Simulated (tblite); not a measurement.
# C4H12O4PS2: the cost of one run

Computed with tblite 0.8.0 and PySCF 2.14.0; each step states its level. No surroundings beyond the atoms listed, unless a continuum is named. Atoms count from 0, parts from 1.

## Step 1: Starting point

23 atoms, charge 1, multiplicity 1; geometry: rigid parts in contact. Parts: 1 = atoms 0–16, `C[P+](C)(C)C`, charge 1; 2 = atoms 17–19, `O=S=O`, charge 0; 3 = atoms 20–22, `O=S=O`, charge 0.

## Step 2: Search for minima with GFN2-xTB

Job settings and geometry (Å):

```
{"job": {"kind": "dock", "xc": "GFN2-xTB", "basis": "xTB"}, "charge": 1, "multiplicity": 1, "parts": [{"atoms": "0-16", "charge": 1, "multiplicity": 1}, {"atoms": "17-19", "charge": 0, "multiplicity": 1}, {"atoms": "20-22", "charge": 0, "multiplicity": 1}]}
C      1.514122     0.246251    -0.900954
P     -0.021983     0.032831     0.063684
C     -1.150283    -1.108344    -0.820353
C     -0.808650     1.616137     0.247142
C      0.392480    -0.671664     1.639992
H      1.272703     0.618731    -1.897123
H      2.012638    -0.707543    -1.071338
H      2.189976     0.923338    -0.364917
H     -2.239238    -1.339690    -0.607921
H     -1.007114    -0.823651    -1.863429
H     -0.528892    -1.997228    -0.807241
H     -1.040774     1.998680    -0.744951
H     -0.175263     2.314561     0.786138
H     -1.735596     1.439594     0.783542
H     -0.546942    -0.858701     2.150865
H      1.018990    -0.014153     2.240023
H      0.902459    -1.623616     1.496085
O     -3.800676    -2.406932    -1.881755
S     -5.220423    -2.130938    -2.257204
O     -6.283660    -3.019666    -2.551253
O     -2.367444    -4.005709    -4.228994
S     -1.710422    -2.859306    -3.733278
O     -0.278997    -2.378971    -4.261874
```

Method: GFN2-xTB search for minima from random contacts, gas phase.

Started as:

```sh
OMP_NUM_THREADS=1 python cluster_run.py task.json out
```

One launch serves the whole session: the jobs run in the order shown.

Q: Estimate the wall time of this first job on 1 thread of Intel Xeon 6975P-C, shared host.

About 10 s.
